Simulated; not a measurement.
# MoF: the cost of one run

Computed with an electronic-structure code (DFT PBE, scalar-relativistic, plane waves, PAW, unless a step's input says otherwise).

## 1. The system as given

The structure is trigonal, space group R-3m (No. 166). Conventional cell: a = 2.763 Å, b = 2.763 Å, c = 13.844 Å, α = 90.00°, β = 90.00°, γ = 120.00°. Around Mo (site symmetry -3m) lie 6 Mo at 2.76 Å and 6 F at 2.80 Å. F (site symmetry -3m) is surrounded by 6 F at 2.76 Å and 6 Mo at 2.80 Å.

As a file:

```xyz
2
Lattice="1.3813 0.7975 4.6147 -1.3813 0.7975 4.6147 0.0000 -1.5950 4.6147" Properties=species:S:1:pos:R:3 pbc="T T T"
Mo    0.0000    0.0000    0.0000
F     0.0000    0.0000    6.9221
```

A structure generator made this guess: species swapped into a database cell of InPb (R-3m, No. 166), with Mo on the In sites and F on the Pb sites. The dimensions are guesses.

## 2. A first look at the guess

input.yaml

```yaml
crystal:
  lattice:
    - [1.38133724, 0.79751543, 4.61470177]
    - [-1.38133724, 0.79751543, 4.61470177]
    - [0.0, -1.59503085, 4.61470177]
  atoms:
    - { symbol: Mo, position: [0.0, 0.0, 0.0], spin: 1.0 }
    - { symbol: F, position: [0.5, 0.5, 0.5] }
basis:
  ecutwfc: 420
kpoints:
  mp_grid: { grid: [6, 6, 6] }
hamiltonian:
  xc: pbe
scf:
  occupations: { method: gaussian, width: 0.1 }
  lower_state_search: "off"
output:
  forces: true
  stress: true
  eigenvalues: true
  populations: true
magnetization:
  spin_polarized: true
```

On the command line:

```console
> dft run input.yaml --threads 1 --pin off --max-ram 2560MiB --backend cpu --events-out ev --progress --plain --runs-dir out
```

Q: Estimate wall time and peak memory on 1 thread of Intel Xeon at 2.50GHz (Skylake/Cascade Lake), shared host.

About 6 s, with a peak of 0.31 GiB.
